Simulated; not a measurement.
# Sc3B2P: one candidate of a structure search

Aim: relax a trial structure of Sc3B2P and see where it ends.

Method: DFT PBE, scalar-relativistic, plane waves, PAW.

### Step 1. The structure to begin with

Symmetry: P6/mmm, No. 191, hexagonal system. Conventional cell: a = 5.223 Å, b = 5.223 Å, c = 3.925 Å, α = 90.00°, β = 90.00°, γ = 120.00°. Sc (site symmetry mmm) has 4 B at 2.47 Å and 4 Sc at 2.61 Å and 4 P at 3.27 Å as nearest neighbours. B (site symmetry -6m2) has 6 Sc at 2.47 Å as nearest neighbours. P (site symmetry 6/mmm) is surrounded by 6 B at 3.02 Å and 12 Sc at 3.27 Å.

Structure file:

```cif
data_structure
_symmetry_space_group_name_H-M 'P 1'
_symmetry_Int_Tables_number 1
_cell_length_a 5.2230
_cell_length_b 5.2230
_cell_length_c 3.9250
_cell_angle_alpha 90.000
_cell_angle_beta 90.000
_cell_angle_gamma 120.000
_cell_volume 92.73
loop_
_atom_site_label
_atom_site_type_symbol
_atom_site_fract_x
_atom_site_fract_y
_atom_site_fract_z
_atom_site_occupancy
Sc1 Sc 0.50000 0.00000 0.50000 1
Sc2 Sc 0.50000 0.50000 0.50000 1
Sc3 Sc 0.00000 0.50000 0.50000 1
B1 B 0.66667 0.33333 0.00000 1
B2 B 0.33333 0.66667 0.00000 1
P1 P 0.00000 0.00000 0.00000 1
```

Recipe of the guess: species swapped into a database cell of PrAl3Ni2 (P6/mmm, No. 191), with P on the Pr sites, Sc on the Al sites and B on the Ni sites. The dimensions are guesses.

### Step 2. A first look at the guess

input.yaml reads:

```yaml
crystal:
  lattice:
    - [5.22295693, 0.0, 0.0]
    - [-2.61147847, 4.52321339, 0.0]
    - [0.0, 0.0, 3.92499262]
  atoms:
    - { symbol: Sc, position: [0.5, 0.0, 0.5] }
    - { symbol: Sc, position: [0.5, 0.5, 0.5] }
    - { symbol: Sc, position: [0.0, 0.5, 0.5] }
    - { symbol: B, position: [0.66666667, 0.33333333, 0.0] }
    - { symbol: B, position: [0.33333333, 0.66666667, 0.0] }
    - { symbol: P, position: [0.0, 0.0, 0.0] }
basis:
  ecutwfc: 420
kpoints:
  mp_grid: { grid: [6, 6, 4] }
hamiltonian:
  xc: pbe
scf:
  occupations: { method: gaussian, width: 0.1 }
  lower_state_search: "off"
output:
  forces: true
  stress: true
  eigenvalues: true
```

Run with:

```
$ dft run input.yaml --threads 1 --pin off --max-ram 2560MiB --backend cpu --events-out ev --progress --plain --runs-dir out
```

The program printed (excerpt; [...] marks lines left out):

```text
Warning: RAYON_NUM_THREADS=1 ignored (pool sized by the plan → 1); use --threads N
[...]
Pseudopotentials: kind: paw
Pseudopotential: Sc, paw, valence charge 11, recommended cutoff 420 eV (normal), Sc.paw
Pseudopotential: B, paw, valence charge 3, recommended cutoff 420 eV (normal), B.paw
Pseudopotential: P, paw, valence charge 5, recommended cutoff 420 eV (normal), P.paw
Functional definition: PBE
[...]
Crystal: 6 atoms, lattice volume = 92.726 Å³
Basis set: ecut = 420 eV, 1795 PW (Γ), exchange–correlation on 72×72×54 points (8 copies of the dense FFT grid, shifted against one another)
Bands: 28, of which v1, the nominal top of the filled ones, is band 22 counted from 1 (21 counted from 0)
Symmetry: 24 space group operations
[...]
SCF converged after 6 iterations
Free energy (F): -7471.099155 eV
[...]
E sigma→0 (E₀):  -7471.081080 eV
Entropy (-TS):   -0.036150 eV (-6.025 meV/atom)
Fermi energy:    10.656622 eV
[...]
--- Forces (eV/Å), atoms counted from 1 ---
  atom   1  Sc    -0.00000000     0.00000000     0.00000000
  atom   2  Sc     0.00000000     0.00000000     0.00000000
  atom   3  Sc     0.00000000     0.00000000     0.00000000
  atom   4  B      0.00000000     0.00000000     0.00000000
  atom   5  B     -0.00000000    -0.00000000     0.00000000
  atom   6  P      0.00000000     0.00000000     0.00000000
[...]
--- Stress (GPa, compression-positive) ---
       18.625989       0.000000       0.000000
        0.000000      18.625989       0.000000
        0.000000       0.000000     -12.970249
  P = ⅓ Tr σ = 8.0939 GPa (80.939 kbar)
--- Band table (eV; the first three rows and the last of 21) ---
[...]
```

Wall time 7.9 s (1 thread of Intel Xeon at 2.50GHz (Skylake/Cascade Lake), shared host); peak memory 0.39 GiB.

The probe gives pressure 8.1 GPa, largest force 0.00 eV/Å, gap on this mesh none (metal). A cheap, loose relaxation comes first.

### Step 3. Rough relaxation on the coarse mesh

input.yaml: that of step 2 with these lines changed.

```diff
@@ -25 +25,6 @@
   eigenvalues: true
+relax:
+  adjacent_minimum: "off"
+  f_tol: 0.04
+  max_steps: 70
+  cell: { stress_tol: 0.4 }
```

Run with:

```
$ dft run input.yaml --threads 1 --pin off --max-ram 2560MiB --backend cpu --events-out ev --progress --plain --runs-dir out
```

The program printed:

```text
Warning: RAYON_NUM_THREADS=1 ignored (pool sized by the plan → 1); use --threads N
Engine: dft, x86_64-unknown-linux-gnu
[... 5 set-up lines as earlier in the session ...]
  parameter kappa = 0.804
  parameter beta = 0.06672455060314922
  exchange = pbe_x(kappa = kappa, mu = beta*pi^2/3)
  correlation = pbe_c(beta = beta)
Crystal: 6 atoms, lattice volume = 92.726 Å³
Basis set: ecut = 420 eV, 1795 PW (Γ), exchange–correlation on 72×72×54 points (8 copies of the dense FFT grid, shifted against one another)
Bands: 28, of which v1, the nominal top of the filled ones, is band 22 counted from 1 (21 counted from 0)
[... 1 set-up line as earlier in the session ...]
Space group: P6/mmm (ITA 191), of the structure as read, at distance tolerance 4.5e-5 Å
k-points: 21 of 144
Non-local potential: Sc, projectors of the file, l = 0: 3, l = 1: 2, l = 2: 3, l = 3: 1
Non-local potential: B, projectors of the file, l = 0: 2, l = 1: 2, l = 2: 1
Non-local potential: P, projectors of the file, l = 0: 2, l = 1: 2, l = 2: 2
PAW form: soft (Blöchl's): semilocal exchange-correlation on the pseudo side does not see the compensation charge
PAW one-centre angular grid: Sc, 590 points (default); XC on 64 Gauss nodes
PAW one-centre angular grid: B, 110 points (default); XC on 64 Gauss nodes
PAW one-centre angular grid: P, 110 points (default); XC on 64 Gauss nodes
Initial density: superposition of atomic densities (neutral atoms: chi_scale 0, normalization atom), corrected by the library's trained network
Initial wavefunctions: pseudopotential atomic-orbital guess
Functional: x = pbe(κ = 0.804, μ = 0.2195149727645171), c = pbe(β = 0.06672455060314922)
SCF iter   1: F=—  HF=-7471.106932 eV  |F-HF|=—  |Δ(HF+E_count)|=         —  Δρ=7.43e-3  dr2=3.15e-2  ethr=1.77e-3  ⟨swp⟩=5.0  Hψ=2503  notcnv=0
preconditioner: auto → Kerker (q_TF=auto, 2.410 Å⁻¹)  [metal: Δε(μ)=0.054 eV  Ē_g=4.800 eV  σ=0.100 eV  W_gap=0.29  n_scr=26 (ndim 8)  ℏωp=17.2 eV  f_vac=0.000  D(μ)=6.88/eV (n_scr^D=70)]
SCF iter   2: F=—  HF=-7471.099965 eV  |F-HF|=—  |Δ(HF+E_count)|=   6.97e-3  Δρ=3.55e-3  dr2=7.50e-3  ethr=7.15e-5  ⟨swp⟩=1.1  Hψ=758  notcnv=0  defer=1
SCF iter   3: F=—  HF=-7471.099005 eV  |F-HF|=—  |Δ(HF+E_count)|=   9.60e-4  Δρ=7.88e-4  dr2=6.12e-4  ethr=1.71e-5  ⟨swp⟩=2.6  Hψ=1054  notcnv=0  defer=1
SCF iter   4: F=—  HF=-7471.099064 eV  |F-HF|=—  |Δ(HF+E_count)|=   5.90e-5  Δρ=1.16e-4  dr2=1.36e-5  ethr=1.39e-6  ⟨swp⟩=2.4  Hψ=859  notcnv=0  defer=1
SCF iter   5: F=—  HF=-7471.099155 eV  |F-HF|=—  |Δ(HF+E_count)|=   9.14e-5  Δρ=2.96e-5  dr2=1.06e-6  ethr=3.09e-8  ⟨swp⟩=2.3  Hψ=844  notcnv=0  defer=1
SCF iter   6: F=-7471.099155 eV  HF=-7471.099155 eV  |F-HF|=2.36e-8  |Δ(HF+E_count)|=   8.38e-8  Δρ=7.39e-6  dr2=8.17e-8  ethr=2.27e-10  ⟨swp⟩=6.5  Hψ=2276  notcnv=0
SCF 1 converged in 6 iterations: F = -7471.099155 eV  dr2 = 8.17e-8
relax step   1: F+E_penalty+E_count = -7471.09915516 eV  Δ(F+E_penalty+E_count) = +0.000e0 eV  max|allowed force component| = 1.850e-17 eV/Å  Δτ_max = 0.0000 Å  P = +8.094 GPa  Ω = 92.726 Å³  (6 SCF iters, dr2 threshold 1.00e-7 eV, accepted)
Crystal: 6 atoms, lattice volume = 97.500 Å³
Basis set: ecut = 420 eV, 1891 PW (Γ), exchange–correlation on 72×72×54 points (8 copies of the dense FFT grid, shifted against one another)
Initial density: handed on by an earlier stage of this run
Initial wavefunctions: those handed on with the density
iter 1 solved again at ethr=2.73e-3 eV; its pass at ethr=3.10e-3 eV (dr2=1.20e0 eV) is discarded
SCF iter   1: F=—  HF=-7472.496615 eV  |F-HF|=—  |Δ(HF+E_count)|=         —  Δρ=2.22e-2  dr2=1.20e0  ethr=2.73e-3  ⟨swp⟩=1.0  Hψ=3652  notcnv=0
preconditioner: auto → Kerker (q_TF=auto, 2.389 Å⁻¹)  [metal: Δε(μ)=0.033 eV  Ē_g=4.866 eV  σ=0.100 eV  W_gap=0.18  n_scr=26 (ndim 8)  ℏωp=16.8 eV  f_vac=0.000  D(μ)=5.29/eV (n_scr^D=44)]
SCF iter   2: F=—  HF=-7472.293001 eV  |F-HF|=—  |Δ(HF+E_count)|=   2.04e-1  Δρ=6.16e-3  dr2=7.65e-2  ethr=2.73e-3  ⟨swp⟩=2.0  Hψ=844  notcnv=0
SCF iter   3: F=—  HF=-7472.277460 eV  |F-HF|=—  |Δ(HF+E_count)|=   1.55e-2  Δρ=2.93e-3  dr2=1.52e-2  ethr=1.74e-4  ⟨swp⟩=1.4  Hψ=711  notcnv=0  defer=2
SCF iter   4: F=—  HF=-7472.273887 eV  |F-HF|=—  |Δ(HF+E_count)|=   3.57e-3  Δρ=7.26e-4  dr2=6.09e-4  ethr=3.45e-5  ⟨swp⟩=2.3  Hψ=830  notcnv=0  defer=2
SCF iter   5: F=—  HF=-7472.273839 eV  |F-HF|=—  |Δ(HF+E_count)|=   4.81e-5  Δρ=1.46e-4  dr2=2.30e-5  ethr=1.38e-6  ⟨swp⟩=2.0  Hψ=796  notcnv=0  defer=2
SCF iter   6: F=—  HF=-7472.273928 eV  |F-HF|=—  |Δ(HF+E_count)|=   8.93e-5  Δρ=2.43e-5  dr2=1.07e-6  ethr=5.23e-8  ⟨swp⟩=2.0  Hψ=799  notcnv=0  defer=2
SCF iter   7: F=-7472.273928 eV  HF=-7472.273928 eV  |F-HF|=1.58e-8  |Δ(HF+E_count)|=   2.91e-8  Δρ=6.71e-6  dr2=6.45e-8  ethr=1.36e-9  ⟨swp⟩=6.3  Hψ=2370  notcnv=0
SCF 2 converged in 7 iterations: F = -7472.273928 eV  dr2 = 6.45e-8
relax step   2: F+E_penalty+E_count = -7472.27392789 eV  Δ(F+E_penalty+E_count) = -1.175e0 eV  max|allowed force component| = 2.190e-16 eV/Å  Δτ_max = 0.0000 Å  P = +4.662 GPa  Ω = 97.500 Å³  energy of the carried Pulay correction = -1.712e-3 eV  (7 SCF iters, dr2 threshold 6.00e-7 eV, accepted)
Crystal: 6 atoms, lattice volume = 100.001 Å³
Basis set: ecut = 420 eV, 1955 PW (Γ), exchange–correlation on 72×72×54 points (8 copies of the dense FFT grid, shifted against one another)
iter 1 solved again at ethr=1.02e-3 eV; its pass at ethr=3.10e-3 eV (dr2=4.48e-1 eV) is discarded
SCF iter   1: F=—  HF=-7473.151036 eV  |F-HF|=—  |Δ(HF+E_count)|=         —  Δρ=1.51e-2  dr2=4.51e-1  ethr=1.02e-3  ⟨swp⟩=1.1  Hψ=3523  notcnv=0  defer=1
preconditioner: auto → Kerker (q_TF=auto, 2.379 Å⁻¹)  [metal: Δε(μ)=0.006 eV  Ē_g=4.744 eV  σ=0.100 eV  W_gap=0.03  n_scr=26 (ndim 8)  ℏωp=16.6 eV  f_vac=0.000  D(μ)=6.02/eV (n_scr^D=56)]
SCF iter   2: F=—  HF=-7473.073609 eV  |F-HF|=—  |Δ(HF+E_count)|=   7.74e-2  Δρ=6.44e-3  dr2=8.20e-2  ethr=1.02e-3  ⟨swp⟩=2.0  Hψ=781  notcnv=0
SCF iter   3: F=—  HF=-7473.055072 eV  |F-HF|=—  |Δ(HF+E_count)|=   1.85e-2  Δρ=1.33e-3  dr2=2.50e-3  ethr=1.86e-4  ⟨swp⟩=2.0  Hψ=756  notcnv=0
SCF iter   4: F=—  HF=-7473.054477 eV  |F-HF|=—  |Δ(HF+E_count)|=   5.95e-4  Δρ=2.84e-4  dr2=1.24e-4  ethr=5.68e-6  ⟨swp⟩=2.1  Hψ=804  notcnv=0
SCF iter   5: F=—  HF=-7473.054394 eV  |F-HF|=—  |Δ(HF+E_count)|=   8.23e-5  Δρ=6.53e-5  dr2=5.14e-6  ethr=2.82e-7  ⟨swp⟩=2.5  Hψ=800  notcnv=0
SCF iter   6: F=-7473.054395 eV  HF=-7473.054395 eV  |F-HF|=4.76e-8  |Δ(HF+E_count)|=   3.57e-7  Δρ=1.78e-5  dr2=3.33e-7  ethr=1.36e-9  ⟨swp⟩=6.8  Hψ=2517  notcnv=0
SCF 3 converged in 6 iterations: F = -7473.054395 eV  dr2 = 3.33e-7
relax step   3: F+E_penalty+E_count = -7473.05439483 eV  Δ(F+E_penalty+E_count) = -7.805e-1 eV  max|allowed force component| = 3.392e-17 eV/Å  Δτ_max = 0.0000 Å  P = +3.468 GPa  Ω = 100.001 Å³  energy of the carried Pulay correction = -2.466e-3 eV  (6 SCF iters, dr2 threshold 6.00e-7 eV, accepted)
[... from here on, the SCF cycles and remarks between the steps are left out ...]
relax step   4: F+E_penalty+E_count = -7473.79748443 eV  Δ(F+E_penalty+E_count) = -7.431e-1 eV  max|allowed force component| = 1.480e-16 eV/Å  Δτ_max = 0.0000 Å  P = +2.941 GPa  Ω = 101.060 Å³  energy of the carried Pulay correction = -2.666e-3 eV  (7 SCF iters, dr2 threshold 6.00e-7 eV, accepted)
relax step   5: F+E_penalty+E_count = -7474.14096094 eV  Δ(F+E_penalty+E_count) = -3.435e-1 eV  max|allowed force component| = 9.869e-17 eV/Å  Δτ_max = 0.0000 Å  P = +3.575 GPa  Ω = 101.258 Å³  energy of the carried Pulay correction = -2.540e-3 eV  (7 SCF iters, dr2 threshold 6.00e-7 eV, accepted)
relax step   6: F+E_penalty+E_count = -7474.18803673 eV  Δ(F+E_penalty+E_count) = -4.708e-2 eV  max|allowed force component| = 3.701e-17 eV/Å  Δτ_max = 0.0000 Å  P = -1.105 GPa  Ω = 106.473 Å³  energy of the carried Pulay correction = -4.419e-3 eV  (7 SCF iters, dr2 threshold 6.00e-7 eV, accepted)
relax step   7: F+E_penalty+E_count = -7474.19916272 eV  Δ(F+E_penalty+E_count) = -1.113e-2 eV  max|allowed force component| = 4.857e-17 eV/Å  Δτ_max = 0.0000 Å  P = -0.258 GPa  Ω = 105.592 Å³  energy of the carried Pulay correction = -4.079e-3 eV  (5 SCF iters, dr2 threshold 6.00e-7 eV, accepted)
relax step   8: F+E_penalty+E_count = -7474.20018747 eV  Δ(F+E_penalty+E_count) = -1.025e-3 eV  max|allowed force component| = 2.082e-17 eV/Å  Δτ_max = 0.0000 Å  P = +0.014 GPa  Ω = 105.355 Å³  energy of the carried Pulay correction = -3.975e-3 eV  (4 SCF iters, dr2 threshold 6.00e-7 eV, accepted)
relax step   9: F+E_penalty+E_count = -7474.27122111 eV  Δ(F+E_penalty+E_count) = -7.103e-2 eV  max|allowed force component| = 2.236e-17 eV/Å  Δτ_max = 0.0000 Å  P = +0.825 GPa  Ω = 105.355 Å³  stress off target by 1.12e0 GPa  SCF on the basis re-selected at this cell (its energy is not comparable with the rows above)  (6 SCF iters)
relax step  10: F+E_penalty+E_count = -7474.27556008 eV  Δ(F+E_penalty+E_count) = -4.339e-3 eV  max|allowed force component| = 1.542e-17 eV/Å  Δτ_max = 0.0000 Å  P = -0.033 GPa  Ω = 106.570 Å³  energy of the carried Pulay correction = -4.648e-4 eV  (6 SCF iters, dr2 threshold 6.00e-7 eV, accepted)
iter 1 solved again at ethr=5.25e-8 eV; its pass at ethr=3.10e-3 eV (dr2=2.31e-5 eV) is discarded
SCF iter   1: F=—  HF=-7474.276028 eV  |F-HF|=—  |Δ(HF+E_count)|=         —  Δρ=2.67e-5  dr2=1.97e-7  ethr=5.25e-8  ⟨swp⟩=3.5  Hψ=4013  notcnv=0
preconditioner: auto → Kerker (q_TF=auto, 2.354 Å⁻¹)  [metal: Δε(μ)=0.062 eV  Ē_g=4.656 eV  σ=0.100 eV  W_gap=0.32  n_scr=32 (ndim 8)  ℏωp=16.1 eV  f_vac=0.000  D(μ)=3.83/eV (n_scr^D=32)]
SCF iter   2: F=—  HF=-7474.276052 eV  |F-HF|=—  |Δ(HF+E_count)|=   2.41e-5  Δρ=1.44e-5  dr2=6.97e-8  ethr=4.47e-10  ⟨swp⟩=2.4  Hψ=818  notcnv=0
SCF iter   3: F=—  HF=-7474.276052 eV  |F-HF|=—  |Δ(HF+E_count)|=   3.17e-7  Δρ=1.88e-6  dr2=5.83e-9  ethr=1.58e-10  ⟨swp⟩=2.0  Hψ=768  notcnv=0
SCF iter   4: F=-7474.276052 eV  HF=-7474.276052 eV  |F-HF|=6.09e-10  |Δ(HF+E_count)|=  2.18e-10  Δρ=9.21e-7  dr2=9.39e-10  ethr=8.73e-12  ⟨swp⟩=5.9  Hψ=2018  notcnv=0
SCF 11 converged in 4 iterations: F = -7474.276052 eV  dr2 = 9.39e-10
relax step  11: F+E_penalty+E_count = -7474.27605211 eV  Δ(F+E_penalty+E_count) = -4.920e-4 eV  max|allowed force component| = 4.626e-18 eV/Å  Δτ_max = 0.0000 Å  P = -0.034 GPa  Ω = 106.570 Å³  stress off target by 1.29e-1 GPa  SCF on the basis re-selected at this cell (its energy is not comparable with the rows above)  (4 SCF iters)
basis re-selected at this cell: Δ(F+E_penalty+E_count) = -4.920e-4 eV, ΔP = -0.001 GPa vs the last step (what re-selecting the basis moved, of the pressure what is left beyond the Pulay correction that the steps carried, after the strain that the cell walked since its last selection, with what the two solves' SCF thresholds leave and, on support functions, any second-order correction that the steps lacked; it is no measure of the basis error at this ecutwfc). This SCF's stress stands 1.29e-1 GPa from its target on what of the cell is left free (relax.cell.stress_tol is 4.00e-1 GPa) and its largest allowed force component is 4.63e-18 eV/Å (relax.f_tol is 4.00e-2 eV/Å): within both
SCF converged after 4 iterations
Free energy (F): -7474.276052 eV
Harris-Foulkes:  -7474.276052 eV  (|F-HF|=6.09e-10)
Internal energy: -7474.256897 eV  (E = F + TS)
E sigma→0 (E₀):  -7474.266474 eV
Entropy (-TS):   -0.019155 eV (-3.193 meV/atom)
Fermi energy:    8.430392 eV
--- Per-component energies (eV) ---
  E_band       = -480.980733
  E_kinetic    = 941.384676
  E_local      = -2945.739978  (includes V_loc(G=0)·N_el)
  E_nonlocal   = 306.142013
  E_hartree    = 1049.260048
  E_xc         = -436.188723
  E_vxc        = -521.234308  (∫ρ·V_xc dr)
  E_paw        = -3592.311402  (= ΣΔE_a)
  E_vpaw       = -360.053341  (= ΣTr[D̂ρ^β])
  E_aug_tail   = 0.000030  (compensation charges beyond the density's cutoff)
  E_ewald      = -2796.803561
  E_smearing   = -0.019155  (= −TS)
  E_closure    = -0.000000  (closes the sum)
  Σ components = -7474.276052   (vs F -7474.276052, Δ=0.00e0)
--- Forces (eV/Å), atoms counted from 1 ---
  atom   1  Sc    -0.00000000    -0.00000000     0.00000000
  atom   2  Sc     0.00000000     0.00000000     0.00000000
  atom   3  Sc     0.00000000     0.00000000     0.00000000
  atom   4  B     -0.00000000     0.00000000     0.00000000
  atom   5  B      0.00000000    -0.00000000     0.00000000
  atom   6  P      0.00000000    -0.00000000     0.00000000
  max |Σ_I F_I| component: 4.63e-18 eV/Å
--- Stress (GPa, compression-positive) ---
        0.013340       0.000000       0.000000
        0.000000       0.013340       0.000000
        0.000000       0.000000      -0.129452
  P = ⅓ Tr σ = -0.0343 GPa (-0.343 kbar)
--- Band table (eV; the first three rows and the last of 21) ---
  k-point 0: bands = ["-40.5056", "-40.4520", "-40.4520", "-19.3727", "-19.3727", "-19.3209", "-19.1894", "-18.9478", "-18.8921", "-18.8921", "-18.8682", "-18.8682", "-1.5842", "1.2262", "3.4986", "5.6977", "5.6977", "5.8146", "5.8146", "8.0424", "8.4871", "9.2147", "9.2147", "9.8989", "10.5830", "10.5830", "10.9998", "11.2813"]
  k-point 1: bands = ["-40.4892", "-40.4363", "-40.4363", "-19.3535", "-19.3535", "-19.2908", "-19.1762", "-19.1181", "-19.0475", "-19.0475", "-18.8498", "-18.8498", "-0.8988", "2.1103", "3.1279", "5.9679", "5.9679", "6.7777", "6.7777", "6.9216", "7.7134", "7.9784", "9.1582", "9.1582", "9.6672", "9.6672", "10.9308", "11.4112"]
  k-point 2: bands = ["-40.4727", "-40.4206", "-40.4206", "-19.3342", "-19.3342", "-19.2837", "-19.2605", "-19.1993", "-19.1993", "-19.1630", "-18.8312", "-18.8312", "0.1363", "2.7728", "4.0170", "4.4042", "5.4367", "5.9845", "5.9845", "7.9318", "8.7448", "8.7448", "8.8803", "8.8803", "9.3215", "9.3215", "11.0092", "11.2976"]
  k-point 20: bands = ["-40.4468", "-40.4468", "-40.4206", "-19.3128", "-19.2517", "-19.2517", "-19.2416", "-19.2416", "-19.1994", "-19.0466", "-19.0466", "-18.8549", "0.1472", "3.1655", "3.1655", "5.2789", "6.0289", "6.0289", "6.7464", "6.7464", "7.7321", "7.8339", "9.6587", "9.6587", "9.6694", "9.6694", "9.9089", "10.8369"]
--- Relaxed structure (9 steps of the walk, 9 accepted, 2 SCFs on fresh bases) ---
  F+E_penalty+E_count = -7474.27605211 eV   max|allowed force component| = 4.626e-18 eV/Å   (the final SCF, on the basis selected at the relaxed cell)
  cell:  # Å, volume = 106.5697 Å³
    - [6.2491792641832555, 3.453949223972511e-9, 0.0]
    - [-3.124589635082836, 5.411947993858671, 0.0]
    - [0.0, 0.0, 3.1510630837380234]
  atoms:
    - { symbol: Sc, position: [0.5, -5.169878828456423e-26, 0.5] }
    - { symbol: Sc, position: [0.5, 0.5, 0.5] }
    - { symbol: Sc, position: [0.0, 0.5, 0.5] }
    - { symbol: B, position: [0.6666666666666667, 0.3333333333333333, 0.0] }
    - { symbol: B, position: [0.33333333333333337, 0.6666666666666667, 0.0] }
    - { symbol: P, position: [-1.3998962173070895e-35, 2.979961621136297e-37, 0.0] }
```

It took 1.7 min on 1 thread of Intel Xeon at 2.50GHz (Skylake/Cascade Lake), shared host; peak memory 0.42 GiB.

The steps of the relaxation:

```csv
step,E - E(step 1) (eV/cell),largest force component (eV/Å),pressure (GPa),volume (Å³)
1,0.0000,0.0000,8.09,92.73
2,-1.1748,0.0000,4.66,97.50
3,-1.9552,0.0000,3.47,100.00
4,-2.6983,0.0000,2.94,101.06
5,-3.0418,0.0000,3.57,101.26
6,-3.0889,0.0000,-1.11,106.47
7,-3.1000,0.0000,-0.26,105.59
8,-3.1010,0.0000,0.01,105.35
9,-3.1721,0.0000,0.83,105.35
10,-3.1764,0.0000,-0.03,106.57
11,-3.1769,0.0000,-0.03,106.57
```

Step 1 is the start. Steps 9, 11 each repeat the geometry before them on a plane-wave basis chosen anew, so the energy can jump there without any move.

|  | before | after | change |
| --- | --- | --- | --- |
| a (Å) | 5.223 | 6.249 | +19.6 % |
| b (Å) | 5.223 | 6.249 | +19.6 % |
| c (Å) | 3.925 | 3.151 | -19.7 % |
| volume (Å³/atom) | 15.45 | 17.76 | +14.9 % |
| shortest distance (Å) | 2.475 | 2.395 | -3.2 % |
| space group (0.01 Å) | P6/mmm | P6/mmm | same |

The run keeps the 24 symmetry operations of the start, so it could not have lowered the symmetry.

### Step 4. Coarse relaxation, continued

The end of the coarse run is made exact in the group found at a tolerance of 0.06 Å and reduced to its primitive cell.

input.yaml reads:

```yaml
crystal:
  lattice:
    - [6.2491792642, 0.0, 0.0]
    - [-3.1245896321, 5.4119479956, 0.0]
    - [0.0, 0.0, 3.1510630837]
  atoms:
    - { symbol: Sc, position: [0.5, 0.0, 0.5] }
    - { symbol: Sc, position: [0.5, 0.5, 0.5] }
    - { symbol: Sc, position: [0.0, 0.5, 0.5] }
    - { symbol: B, position: [0.6666666667, 0.3333333333, 0.0] }
    - { symbol: B, position: [0.3333333333, 0.6666666667, 0.0] }
    - { symbol: P, position: [0.0, 0.0, 0.0] }
basis:
  ecutwfc: 420
kpoints:
  mp_grid: { grid: [3, 3, 6] }
hamiltonian:
  xc: pbe
scf:
  occupations: { method: gaussian, width: 0.1 }
  lower_state_search: "off"
output:
  forces: true
  stress: true
  eigenvalues: true
relax:
  adjacent_minimum: "off"
  f_tol: 0.04
  max_steps: 70
  cell: { stress_tol: 0.4 }
```

Run with:

```
$ dft run input.yaml --threads 1 --pin off --max-ram 2560MiB --backend cpu --events-out ev --progress --plain --runs-dir out
```

The program printed (excerpt; [...] marks lines left out):

```text
[...]
relax step  11: F+E_penalty+E_count = -7474.12374556 eV  Δ(F+E_penalty+E_count) = -8.823e-4 eV  max|allowed force component| = 5.320e-17 eV/Å  Δτ_max = 0.0000 Å  P = +0.029 GPa  Ω = 106.736 Å³  stress off target by 3.88e-2 GPa  SCF on the basis re-selected at this cell (its energy is not [...]
SCF converged after 6 iterations
Free energy (F): -7474.123746 eV
[...]
E sigma→0 (E₀):  -7474.102923 eV
[...]
  atoms:
    - { symbol: Sc, position: [0.5, 5.510985163797712e-35, 0.5] }
    - { symbol: Sc, position: [0.5, 0.5, 0.5] }
    - { symbol: Sc, position: [-2.837694982103149e-35, 0.5, 0.5] }
    - { symbol: B, position: [0.6666666666666667, 0.3333333333333333, -4.0453621562639336e-35] }
    - { symbol: B, position: [0.3333333333333333, 0.6666666666666667, -5.446028959387707e-35] }
    - { symbol: P, position: [1.953397060794856e-35, 1.8040444706602375e-35, 2.118367610891532e-35] }
```

Run time: 78 s. Hardware: 1 thread of Intel Xeon at 2.50GHz (Skylake/Cascade Lake), shared host; peak memory 0.41 GiB.

(Part 1 of 3 ends here.)
